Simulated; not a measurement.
# PrGa2Sb3: what a guessed cell relaxes into, part 2 of 3

Where does this trial cell of PrGa2Sb3 go when cell and atoms are let free?

DFT PBE, scalar-relativistic, plane waves, PAW; 4f electrons in the core of a trivalent norm-conserving potential.

**3. Rough relaxation on the coarse mesh**

input.yaml

```yaml
crystal:
  lattice:
    - [4.12610003, 0.0, 0.0]
    - [0.0, 4.12610003, 0.0]
    - [0.0, 0.0, 9.10696993]
  atoms:
    - { symbol: Pr, position: [0.0, 0.0, 0.0] }
    - { symbol: Ga, position: [0.0, 0.5, 0.73650002] }
    - { symbol: Ga, position: [0.5, 0.0, 0.26349998] }
    - { symbol: Sb, position: [0.5, 0.5, 0.0] }
    - { symbol: Sb, position: [0.0, 0.5, 0.38350001] }
    - { symbol: Sb, position: [0.5, 0.0, 0.61649999] }
basis:
  ecutwfc: 660
kpoints:
  mp_grid: { grid: [4, 4, 2] }
hamiltonian:
  xc: pbe
  pseudopotentials:
    kind: paw
    paw: { Pr: "pseudopotentials/pbe/nc/lanthanide_3plus/Pr.nc.paw" }
scf:
  occupations: { method: gaussian, width: 0.1 }
  lower_state_search: "off"
output:
  forces: true
  stress: true
  eigenvalues: true
relax:
  adjacent_minimum: "off"
  f_tol: 0.04
  max_steps: 70
  cell: { stress_tol: 0.4 }
```

Run with:

```sh
$ dft run input.yaml --threads 1 --pin off --max-ram 2560MiB --backend cpu --events-out ev --progress --plain --runs-dir out
```

Output:

```text
Warning: RAYON_NUM_THREADS=1 ignored (pool sized by the plan → 1); use --threads N
Pr: read from a norm-conserving record beside PAW files; such a site has no one-centre terms, and under a hybrid no exact exchange with its core (scaled_semilocal), whatever hamiltonian.pseudopotentials.frozen_core_exchange says
Engine: dft, aarch64-unknown-linux-gnu
Pseudopotentials: kind: paw
Pseudopotential: Pr, nc, valence charge 11, recommended cutoff 653.07327 eV (normal), <dir>
Pseudopotential: Ga, paw, valence charge 13, recommended cutoff 420 eV (normal), Ga.paw
Pseudopotential: Sb, paw, valence charge 15, recommended cutoff 420 eV (normal), Sb.paw
Functional definition: PBE
  parameter kappa = 0.804
  parameter beta = 0.06672455060314922
  exchange = pbe_x(kappa = kappa, mu = beta*pi^2/3)
  correlation = pbe_c(beta = beta)
Crystal: 6 atoms, lattice volume = 155.043 Å³
Basis set: ecut = 660 eV, 5975 PW (Γ), exchange–correlation on 72×72×160 points (8 copies of the dense FFT grid, shifted against one another)
Bands: 50, of which v1, the nominal top of the filled ones, is band 41 counted from 1 (40 counted from 0)
Symmetry: 8 space group operations
Space group: P-4m2 (ITA 115), of the structure as read, at distance tolerance 5.4e-5 Å
k-points: 12 of 32
Non-local potential: Pr, projectors of the file, l = 0: 2, l = 1: 2, l = 2: 2, l = 3: 1
Non-local potential: Ga, projectors of the file, l = 0: 2, l = 1: 2, l = 2: 3, l = 3: 1
Non-local potential: Sb, projectors of the file, l = 0: 2, l = 1: 2, l = 2: 2, l = 3: 2
PAW form: soft (Blöchl's): semilocal exchange-correlation on the pseudo side does not see the compensation charge
PAW one-centre angular grid: Ga, 590 points (default); XC on 64 Gauss nodes
PAW one-centre angular grid: Sb, 590 points (default); XC on 64 Gauss nodes
Initial density: superposition of atomic densities (chi_scale 0.1, normalization cell, long waves kept (reshape's long-wave potential 0.30 eV rms))
Initial wavefunctions: pseudopotential atomic-orbital guess
Functional: x = pbe(κ = 0.804, μ = 0.2195149727645171), c = pbe(β = 0.06672455060314922)
SCF iter   1: F=—  HF=-28032.591645 eV  |F-HF|=—  |Δ(HF+E_count)|=         —  Δρ=7.54e-2  dr2=1.01e2  ethr=3.10e-3  ⟨swp⟩=7.6  Hψ=2741  notcnv=0
preconditioner: auto → Resta (q_TF=auto, 2.453 Å⁻¹)  ε∞=4.2  [insulator: Δε(μ)=0.123 eV  Ē_g=11.038 eV  σ=0.100 eV  W_gap=0.53  n_scr=38 (ndim 8)  ℏωp=19.8 eV  f_vac=0.000  D(μ)=3.47/eV (n_scr^D=16)  ε∞_Penn≈4.2]
SCF iter   2: F=—  HF=-28024.926369 eV  |F-HF|=—  |Δ(HF+E_count)|=    7.67e0  Δρ=3.40e-2  dr2=2.29e1  ethr=3.10e-3  ⟨swp⟩=4.5  Hψ=1657  notcnv=0  defer=29
SCF iter   3: F=—  HF=-28022.601698 eV  |F-HF|=—  |Δ(HF+E_count)|=    2.32e0  Δρ=1.03e-2  dr2=2.89e-1  ethr=3.10e-3  ⟨swp⟩=3.6  Hψ=910  notcnv=0  defer=32
SCF iter   4: F=—  HF=-28022.549623 eV  |F-HF|=—  |Δ(HF+E_count)|=   5.21e-2  Δρ=6.35e-3  dr2=7.77e-2  ethr=3.53e-4  ⟨swp⟩=2.1  Hψ=731  notcnv=0  defer=31
SCF iter   5: F=—  HF=-28022.532383 eV  |F-HF|=—  |Δ(HF+E_count)|=   1.72e-2  Δρ=1.13e-3  dr2=4.33e-3  ethr=9.47e-5  ⟨swp⟩=2.0  Hψ=1132  notcnv=0  defer=31
SCF iter   6: F=—  HF=-28022.531736 eV  |F-HF|=—  |Δ(HF+E_count)|=   6.47e-4  Δρ=4.83e-4  dr2=9.34e-4  ethr=5.28e-6  ⟨swp⟩=2.0  Hψ=799  notcnv=0  defer=31
SCF iter   7: F=—  HF=-28022.531499 eV  |F-HF|=—  |Δ(HF+E_count)|=   2.37e-4  Δρ=2.15e-4  dr2=1.32e-4  ethr=1.14e-6  ⟨swp⟩=2.0  Hψ=852  notcnv=0  defer=31
SCF iter   8: F=—  HF=-28022.531462 eV  |F-HF|=—  |Δ(HF+E_count)|=   3.70e-5  Δρ=7.87e-5  dr2=1.90e-5  ethr=1.62e-7  ⟨swp⟩=2.1  Hψ=861  notcnv=0  defer=31
SCF iter   9: F=—  HF=-28022.531488 eV  |F-HF|=—  |Δ(HF+E_count)|=   2.60e-5  Δρ=1.02e-5  dr2=2.48e-7  ethr=2.32e-8  ⟨swp⟩=2.0  Hψ=912  notcnv=0  defer=31
SCF iter  10: F=-28022.531488 eV  HF=-28022.531488 eV  |F-HF|=1.27e-9  |Δ(HF+E_count)|=   4.97e-8  Δρ=2.52e-6  dr2=1.03e-8  ethr=1.22e-10  ⟨swp⟩=13.2  Hψ=3344  notcnv=0
SCF 1 converged in 10 iterations: F = -28022.531488 eV  dr2 = 1.03e-8
relax step   1: F+E_penalty+E_count = -28022.53148811 eV  Δ(F+E_penalty+E_count) = +0.000e0 eV  max|allowed force component| = 9.245e-1 eV/Å  Δτ_max = 0.0000 Å  P = +3.474 GPa  Ω = 155.043 Å³  (10 SCF iters, dr2 threshold 1.00e-7 eV, accepted)
Crystal: 6 atoms, lattice volume = 163.993 Å³
Basis set: ecut = 660 eV, 6289 PW (Γ), exchange–correlation on 72×72×160 points (8 copies of the dense FFT grid, shifted against one another)
Initial density: handed on by an earlier stage of this run
Initial wavefunctions: those handed on with the density
iter 1 solved again at ethr=1.97e-3 eV; its pass at ethr=3.10e-3 eV (dr2=1.62e0 eV) is discarded
SCF iter   1: F=—  HF=-28023.515264 eV  |F-HF|=—  |Δ(HF+E_count)|=         —  Δρ=1.12e-2  dr2=1.62e0  ethr=1.97e-3  ⟨swp⟩=1.1  Hψ=4345  notcnv=0
preconditioner: auto → Kerker (q_TF=auto, 2.431 Å⁻¹)  [metal: Δε(μ)=0.066 eV  Ē_g=12.682 eV  σ=0.100 eV  W_gap=0.35  n_scr=38 (ndim 8)  ℏωp=20.5 eV  f_vac=0.000  D(μ)=2.31/eV (n_scr^D=8)]
SCF iter   2: F=—  HF=-28023.400440 eV  |F-HF|=—  |Δ(HF+E_count)|=   1.15e-1  Δρ=6.62e-3  dr2=7.00e-1  ethr=1.97e-3  ⟨swp⟩=3.1  Hψ=672  notcnv=0
SCF iter   3: F=—  HF=-28023.336383 eV  |F-HF|=—  |Δ(HF+E_count)|=   6.41e-2  Δρ=2.36e-3  dr2=1.12e-2  ethr=8.54e-4  ⟨swp⟩=4.2  Hψ=1098  notcnv=0  defer=7
SCF iter   4: F=—  HF=-28023.327696 eV  |F-HF|=—  |Δ(HF+E_count)|=   8.69e-3  Δρ=1.61e-3  dr2=3.99e-3  ethr=1.37e-5  ⟨swp⟩=3.0  Hψ=1295  notcnv=0  defer=11
SCF iter   5: F=—  HF=-28023.327262 eV  |F-HF|=—  |Δ(HF+E_count)|=   4.34e-4  Δρ=5.12e-4  dr2=4.25e-3  ethr=4.86e-6  ⟨swp⟩=2.0  Hψ=1052  notcnv=0  defer=11
SCF iter   6: F=—  HF=-28023.326823 eV  |F-HF|=—  |Δ(HF+E_count)|=   4.39e-4  Δρ=1.77e-4  dr2=2.30e-4  ethr=4.86e-6  ⟨swp⟩=2.0  Hψ=609  notcnv=0  defer=11
SCF iter   7: F=—  HF=-28023.326838 eV  |F-HF|=—  |Δ(HF+E_count)|=   1.48e-5  Δρ=6.62e-5  dr2=3.29e-5  ethr=2.80e-7  ⟨swp⟩=2.3  Hψ=1057  notcnv=0  defer=11
SCF iter   8: F=—  HF=-28023.326838 eV  |F-HF|=—  |Δ(HF+E_count)|=   1.14e-7  Δρ=2.49e-5  dr2=1.60e-6  ethr=4.01e-8  ⟨swp⟩=2.9  Hψ=1157  notcnv=0  defer=11
SCF iter   9: F=-28023.326838 eV  HF=-28023.326838 eV  |F-HF|=1.58e-7  |Δ(HF+E_count)|=   3.19e-8  Δρ=9.01e-6  dr2=2.47e-7  ethr=7.32e-10  ⟨swp⟩=13.9  Hψ=4099  notcnv=0
SCF 2 converged in 9 iterations: F = -28023.326838 eV  dr2 = 2.47e-7
relax step   2: F+E_penalty+E_count = -28023.32683794 eV  Δ(F+E_penalty+E_count) = -7.953e-1 eV  max|allowed force component| = 6.049e-1 eV/Å  Δτ_max = 0.1747 Å  P = -1.603 GPa  Ω = 163.993 Å³  energy of the carried Pulay correction = -8.615e-5 eV  (9 SCF iters, dr2 threshold 6.00e-7 eV, accepted)
Crystal: 6 atoms, lattice volume = 158.113 Å³
Basis set: ecut = 660 eV, 6103 PW (Γ), exchange–correlation on 72×72×160 points (8 copies of the dense FFT grid, shifted against one another)
iter 1 solved again at ethr=1.29e-4 eV; its pass at ethr=3.10e-3 eV (dr2=1.06e-1 eV) is discarded
SCF iter   1: F=—  HF=-28023.705335 eV  |F-HF|=—  |Δ(HF+E_count)|=         —  Δρ=7.28e-3  dr2=1.08e-1  ethr=1.29e-4  ⟨swp⟩=2.1  Hψ=4395  notcnv=0
preconditioner: auto → Resta (q_TF=auto, 2.445 Å⁻¹)  ε∞=3.7  [insulator: Δε(μ)=0.130 eV  Ē_g=12.743 eV  σ=0.100 eV  W_gap=0.60  n_scr=38 (ndim 8)  ℏωp=20.9 eV  f_vac=0.000  D(μ)=2.24/eV (n_scr^D=8)  ε∞_Penn≈3.7]
SCF iter   2: F=—  HF=-28023.691374 eV  |F-HF|=—  |Δ(HF+E_count)|=   1.40e-2  Δρ=3.63e-3  dr2=1.90e-2  ethr=1.29e-4  ⟨swp⟩=3.6  Hψ=952  notcnv=0  defer=1
preconditioner: auto → Kerker (q_TF=auto, 2.445 Å⁻¹)  [metal: Δε(μ)=0.057 eV  Ē_g=12.719 eV  σ=0.100 eV  W_gap=0.31  n_scr=38 (ndim 8)  ℏωp=20.9 eV  f_vac=0.000  D(μ)=3.13/eV (n_scr^D=16)]
SCF iter   3: F=—  HF=-28023.691078 eV  |F-HF|=—  |Δ(HF+E_count)|=   2.96e-4  Δρ=1.86e-3  dr2=7.41e-3  ethr=2.32e-5  ⟨swp⟩=2.2  Hψ=995  notcnv=0  defer=1
SCF iter   4: F=—  HF=-28023.690824 eV  |F-HF|=—  |Δ(HF+E_count)|=   2.54e-4  Δρ=5.10e-4  dr2=5.34e-4  ethr=9.03e-6  ⟨swp⟩=2.2  Hψ=970  notcnv=0  defer=1
SCF iter   5: F=—  HF=-28023.690782 eV  |F-HF|=—  |Δ(HF+E_count)|=   4.19e-5  Δρ=2.42e-4  dr2=1.26e-4  ethr=6.52e-7  ⟨swp⟩=3.5  Hψ=1490  notcnv=0  defer=1
SCF iter   6: F=—  HF=-28023.690759 eV  |F-HF|=—  |Δ(HF+E_count)|=   2.27e-5  Δρ=1.19e-4  dr2=3.53e-5  ethr=1.54e-7  ⟨swp⟩=3.0  Hψ=1068  notcnv=0  defer=1
SCF iter   7: F=—  HF=-28023.690757 eV  |F-HF|=—  |Δ(HF+E_count)|=   2.43e-6  Δρ=4.27e-5  dr2=5.41e-6  ethr=4.31e-8  ⟨swp⟩=2.8  Hψ=1117  notcnv=0  defer=1
SCF iter   8: F=-28023.690757 eV  HF=-28023.690757 eV  |F-HF|=1.42e-7  |Δ(HF+E_count)|=   6.48e-7  Δρ=1.30e-5  dr2=5.66e-7  ethr=7.32e-10  ⟨swp⟩=10.2  Hψ=4611  notcnv=0
SCF 3 converged in 8 iterations: F = -28023.690757 eV  dr2 = 5.66e-7
relax step   3: F+E_penalty+E_count = -28023.69075729 eV  Δ(F+E_penalty+E_count) = -3.639e-1 eV  max|allowed force component| = 5.141e-1 eV/Å  Δτ_max = 0.1687 Å  P = -0.662 GPa  Ω = 158.113 Å³  energy of the carried Pulay correction = -3.010e-5 eV  (8 SCF iters, dr2 threshold 6.00e-7 eV, accepted)
[... 13 lines left out ...]
relax step   4: F+E_penalty+E_count = -28023.87285060 eV  Δ(F+E_penalty+E_count) = -1.821e-1 eV  max|allowed force component| = 2.308e-1 eV/Å  Δτ_max = 0.1937 Å  P = +1.226 GPa  Ω = 153.016 Å³  energy of the carried Pulay correction = +2.021e-5 eV  (8 SCF iters, dr2 threshold 6.00e-7 eV, accepted)
[... 14 lines left out ...]
relax step   5: F+E_penalty+E_count = -28023.92266546 eV  Δ(F+E_penalty+E_count) = -4.981e-2 eV  max|allowed force component| = 4.343e-1 eV/Å  Δτ_max = 0.1953 Å  P = +2.846 GPa  Ω = 151.944 Å³  energy of the carried Pulay correction = +3.101e-5 eV  (9 SCF iters, dr2 threshold 6.00e-7 eV, accepted)
[... 14 lines left out ...]
relax step   6: F+E_penalty+E_count = -28023.99470968 eV  Δ(F+E_penalty+E_count) = -7.204e-2 eV  max|allowed force component| = 2.458e-2 eV/Å  Δτ_max = 0.0970 Å  P = +0.462 GPa  Ω = 156.116 Å³  energy of the carried Pulay correction = -1.059e-5 eV  (8 SCF iters, dr2 threshold 6.00e-7 eV, accepted)
[... 13 lines left out ...]
relax step   7: F+E_penalty+E_count = -28024.00588981 eV  Δ(F+E_penalty+E_count) = -1.118e-2 eV  max|allowed force component| = 4.853e-2 eV/Å  Δτ_max = 0.0273 Å  P = -0.035 GPa  Ω = 158.649 Å³  energy of the carried Pulay correction = -3.530e-5 eV  (8 SCF iters, dr2 threshold 6.00e-7 eV, accepted)
[... 13 lines left out ...]
relax step   8: F+E_penalty+E_count = -28024.00836475 eV  Δ(F+E_penalty+E_count) = -2.475e-3 eV  max|allowed force component| = 1.049e-2 eV/Å  Δτ_max = 0.0179 Å  P = -0.061 GPa  Ω = 158.338 Å³  energy of the carried Pulay correction = -3.228e-5 eV  (8 SCF iters, dr2 threshold 1.47e-7 eV, accepted)
Basis set: ecut = 660 eV, 6125 PW (Γ), exchange–correlation on 80×80×144 points (8 copies of the dense FFT grid, shifted against one another)
Initial wavefunctions: pseudopotential atomic-orbital guess (no wavefunctions were taken with the density)
iter 1 solved again at ethr=3.29e-7 eV; its pass at ethr=3.10e-3 eV (dr2=2.70e-4 eV) is discarded
SCF iter   1: F=—  HF=-28024.009451 eV  |F-HF|=—  |Δ(HF+E_count)|=         —  Δρ=9.46e-5  dr2=1.06e-6  ethr=3.29e-7  ⟨swp⟩=3.0  Hψ=3988  notcnv=0
preconditioner: auto → Kerker (q_TF=auto, 2.445 Å⁻¹)  [metal: Δε(μ)=0.023 eV  Ē_g=12.795 eV  σ=0.100 eV  W_gap=0.13  n_scr=36 (ndim 8)  ℏωp=20.9 eV  f_vac=0.002  D(μ)=4.16/eV (n_scr^D=36)]
SCF iter   2: F=—  HF=-28024.009471 eV  |F-HF|=—  |Δ(HF+E_count)|=   1.99e-5  Δρ=5.02e-5  dr2=3.21e-7  ethr=1.29e-9  ⟨swp⟩=2.8  Hψ=1230  notcnv=0
SCF iter   3: F=—  HF=-28024.009475 eV  |F-HF|=—  |Δ(HF+E_count)|=   4.38e-6  Δρ=4.04e-6  dr2=1.29e-8  ethr=3.91e-10  ⟨swp⟩=2.0  Hψ=1094  notcnv=0
SCF iter   4: F=-28024.009475 eV  HF=-28024.009475 eV  |F-HF|=4.80e-10  |Δ(HF+E_count)|=   1.43e-8  Δρ=1.65e-6  dr2=3.10e-9  ethr=4.68e-12  ⟨swp⟩=7.1  Hψ=2734  notcnv=0
SCF 9 converged in 4 iterations: F = -28024.009475 eV  dr2 = 3.10e-9
relax step   9: F+E_penalty+E_count = -28024.00947531 eV  Δ(F+E_penalty+E_count) = -1.111e-3 eV  max|allowed force component| = 1.047e-2 eV/Å  Δτ_max = 0.0000 Å  P = -0.043 GPa  Ω = 158.338 Å³  stress off target by 8.93e-2 GPa  SCF on the basis re-selected at this cell (its energy is not comparable with the rows above)  (4 SCF iters)
basis re-selected at this cell: Δ(F+E_penalty+E_count) = -1.111e-3 eV, ΔP = +0.018 GPa vs the last step (what re-selecting the basis moved, of the pressure what is left beyond the Pulay correction that the steps carried, after the strain that the cell walked since its last selection, with what the two solves' SCF thresholds leave and, on support functions, any second-order correction that the steps lacked; it is no measure of the basis error at this ecutwfc). The dense FFT grid was sized anew with the basis: this SCF ran on 40×40×72 points, the steps before it on 36×36×80, so part of this shift can come from that change (see relax.cell in the input reference). This SCF's stress stands 8.93e-2 GPa from its target on what of the cell is left free (relax.cell.stress_tol is 4.00e-1 GPa) and its largest allowed force component is 1.05e-2 eV/Å (relax.f_tol is 4.00e-2 eV/Å): within both
SCF converged after 4 iterations
Free energy (F): -28024.009475 eV
Harris-Foulkes:  -28024.009475 eV  (|F-HF|=4.80e-10)
Internal energy: -28023.988670 eV  (E = F + TS)
E sigma→0 (E₀):  -28023.999073 eV
Entropy (-TS):   -0.020805 eV (-3.467 meV/atom)
Fermi energy:    10.522791 eV
--- Per-component energies (eV) ---
  E_band       = -599.384909
  E_kinetic    = 1083.215429
  E_local      = -8826.029785  (includes V_loc(G=0)·N_el)
  E_nonlocal   = 1994.189194
  E_hartree    = 4012.840548
  E_xc         = -787.777675
  E_vxc        = -579.976078  (∫ρ·V_xc dr)
  E_paw        = -17698.078419  (= ΣΔE_a)
  E_vpaw       = -2296.467512  (= ΣTr[D̂ρ^β])
  E_aug_tail   = -0.000004  (compensation charges beyond the density's cutoff)
  E_ewald      = -7802.347958
  E_smearing   = -0.020805  (= −TS)
  E_closure    = 0.000000  (closes the sum)
  Σ components = -28024.009475   (vs F -28024.009475, Δ=0.00e0)
--- Forces (eV/Å), atoms counted from 1 ---
  atom   1  Pr     0.00000000    -0.00000000    -0.00000000
  atom   2  Ga     0.00000000    -0.00000000    -0.00246660
  atom   3  Ga     0.00000000    -0.00000000     0.00246660
  atom   4  Sb    -0.00000000     0.00000000    -0.00000000
  atom   5  Sb    -0.00000000     0.00000000    -0.01047150
  atom   6  Sb    -0.00000000     0.00000000     0.01047150
  max |Σ_I F_I| component: 2.21e-17 eV/Å
--- Stress (GPa, compression-positive) ---
       -0.089314      -0.000000       0.000000
       -0.000000      -0.089314      -0.000000
        0.000000      -0.000000       0.048139
  P = ⅓ Tr σ = -0.0435 GPa (-0.435 kbar)
--- Band table (eV; the first three rows and the last of 12) ---
  k-point 0: bands = ["-26.1128", "-18.5708", "-18.5374", "-18.5374", "-18.4692", "-18.4476", "-18.4352", "-18.4318", "-18.4193", "-18.4193", "-18.4092", "-18.4074", "-18.3978", "-18.3978", "-18.3909", "-18.3880", "-8.1267", "-8.1175", "-8.1175", "-4.3818", "-4.3657", "-4.3619", "-4.3577", "-4.3538", "-4.3514", "-4.3449", "-4.3449", "-4.3382", "-4.3382", "-0.8609", "1.3330", "1.4523", "5.1114", "6.9156", "7.7776", "7.7776", "8.4426", "8.4506", "8.7992", "8.7992", "9.8225", "10.4087", "10.4087", "11.8782", "12.7595", "13.2115", "13.4802", "13.4802", "13.8907", "14.7465"]
  k-point 1: bands = ["-26.1128", "-18.5708", "-18.5375", "-18.5375", "-18.4692", "-18.4468", "-18.4361", "-18.4319", "-18.4188", "-18.4188", "-18.4099", "-18.4067", "-18.3982", "-18.3982", "-18.3909", "-18.3878", "-8.1280", "-8.1176", "-8.1176", "-4.3810", "-4.3632", "-4.3618", "-4.3580", "-4.3578", "-4.3496", "-4.3470", "-4.3470", "-4.3358", "-4.3358", "-0.3734", "-0.0768", "2.6598", "5.6028", "6.1554", "6.7247", "7.8591", "7.8591", "8.4465", "8.4465", "10.6971", "11.0262", "11.3530", "11.3530", "11.8810", "12.0145", "12.2286", "12.5675", "12.5675", "12.8300", "14.8629"]
  k-point 2: bands = ["-26.1104", "-18.5716", "-18.5374", "-18.5355", "-18.4708", "-18.4470", "-18.4351", "-18.4334", "-18.4190", "-18.4188", "-18.4094", "-18.4080", "-18.3981", "-18.3975", "-18.3899", "-18.3876", "-8.1998", "-8.1138", "-8.0993", "-4.3755", "-4.3650", "-4.3637", "-4.3623", "-4.3533", "-4.3508", "-4.3462", "-4.3440", "-4.3390", "-4.3379", "-0.4195", "1.3887", "1.7152", "4.2003", "5.5067", "6.9489", "7.7145", "8.4442", "9.1199", "9.3231", "9.4092", "9.7196", "10.3226", "11.2877", "12.2787", "12.5340", "12.8734", "13.4192", "13.7764", "13.9445", "14.0772"]
  k-point 11: bands = ["-26.1054", "-18.5710", "-18.5335", "-18.5335", "-18.4659", "-18.4478", "-18.4351", "-18.4351", "-18.4221", "-18.4149", "-18.4096", "-18.4096", "-18.4017", "-18.3947", "-18.3868", "-18.3868", "-8.2335", "-8.2335", "-8.0818", "-4.3849", "-4.3849", "-4.3550", "-4.3550", "-4.3520", "-4.3469", "-4.3447", "-4.3447", "-4.3397", "-4.3386", "0.9252", "1.4625", "1.4625", "4.8157", "4.8157", "5.6721", "6.6283", "7.2514", "8.1802", "8.1802", "8.9003", "9.3545", "9.3545", "10.5867", "13.0277", "13.2747", "14.0574", "15.2018", "15.2018", "15.2970", "15.4979"]
--- Relaxed structure (8 steps of the walk, 8 accepted, 1 SCFs on fresh bases) ---
  F+E_penalty+E_count = -28024.00947531 eV   max|allowed force component| = 1.047e-2 eV/Å   (the final SCF, on the basis selected at the relaxed cell)
  cell:  # Å, volume = 158.3377 Å³
    - [4.539237796862425, -1.1833660057364802e-33, 3.5131178295301755e-34]
    - [-1.1833660057364802e-33, 4.539237796862425, 0.0]
    - [7.754019098290784e-34, 0.0, 7.684551963271331]
  atoms:
    - { symbol: Pr, position: [2.3537730324918272e-33, 2.26206547685103e-86, -5.0795481975106155e-19] }
    - { symbol: Ga, position: [-1.3803680312423666e-33, 0.5, 0.6847565005498065] }
    - { symbol: Ga, position: [0.5, -1.4038678425326608e-68, 0.3152434994501935] }
    - { symbol: Sb, position: [0.5, 0.5, -5.0795481975106155e-19] }
    - { symbol: Sb, position: [8.571993092921074e-34, 0.5, 0.3241296548616496] }
    - { symbol: Sb, position: [0.5, -3.0098404722571943e-68, 0.6758703451383505] }
```

It took 3 min on 1 thread of Arm Neoverse V1, shared host; peak memory 0.5 GiB.

The steps of the relaxation:

| step | E - E(step 1) (eV/cell) | largest force component (eV/Å) | pressure (GPa) | volume (Å³) |
| --- | --- | --- | --- | --- |
| 1 | 0.0000 | 0.9245 | 3.47 | 155.04 |
| 2 | -0.7954 | 0.6049 | -1.60 | 163.99 |
| 3 | -1.1593 | 0.5141 | -0.66 | 158.11 |
| 4 | -1.3414 | 0.2308 | 1.23 | 153.02 |
| 5 | -1.3912 | 0.4343 | 2.85 | 151.94 |
| 6 | -1.4632 | 0.0246 | 0.46 | 156.12 |
| 7 | -1.4744 | 0.0485 | -0.04 | 158.65 |
| 8 | -1.4769 | 0.0105 | -0.06 | 158.34 |
| 9 | -1.4780 | 0.0105 | -0.04 | 158.34 |

Step 1 is the start. Step 9 repeats the geometry before it on a plane-wave basis chosen anew for that cell, so its energy need not be comparable with the rows above.

|  | before | after | change |
| --- | --- | --- | --- |
| a (Å) | 4.126 | 4.539 | +10.0 % |
| b (Å) | 4.126 | 4.539 | +10.0 % |
| c (Å) | 9.107 | 7.685 | -15.6 % |
| volume (Å³/atom) | 25.84 | 26.39 | +2.1 % |
| shortest distance (Å) | 2.918 | 2.771 | -5.0 % |
| space group (0.01 Å) | P-4m2 | P-4m2 | same |

The run keeps the 8 symmetry operations of the start, so it could not have lowered the symmetry.

(Continued in part 3 of 3.)
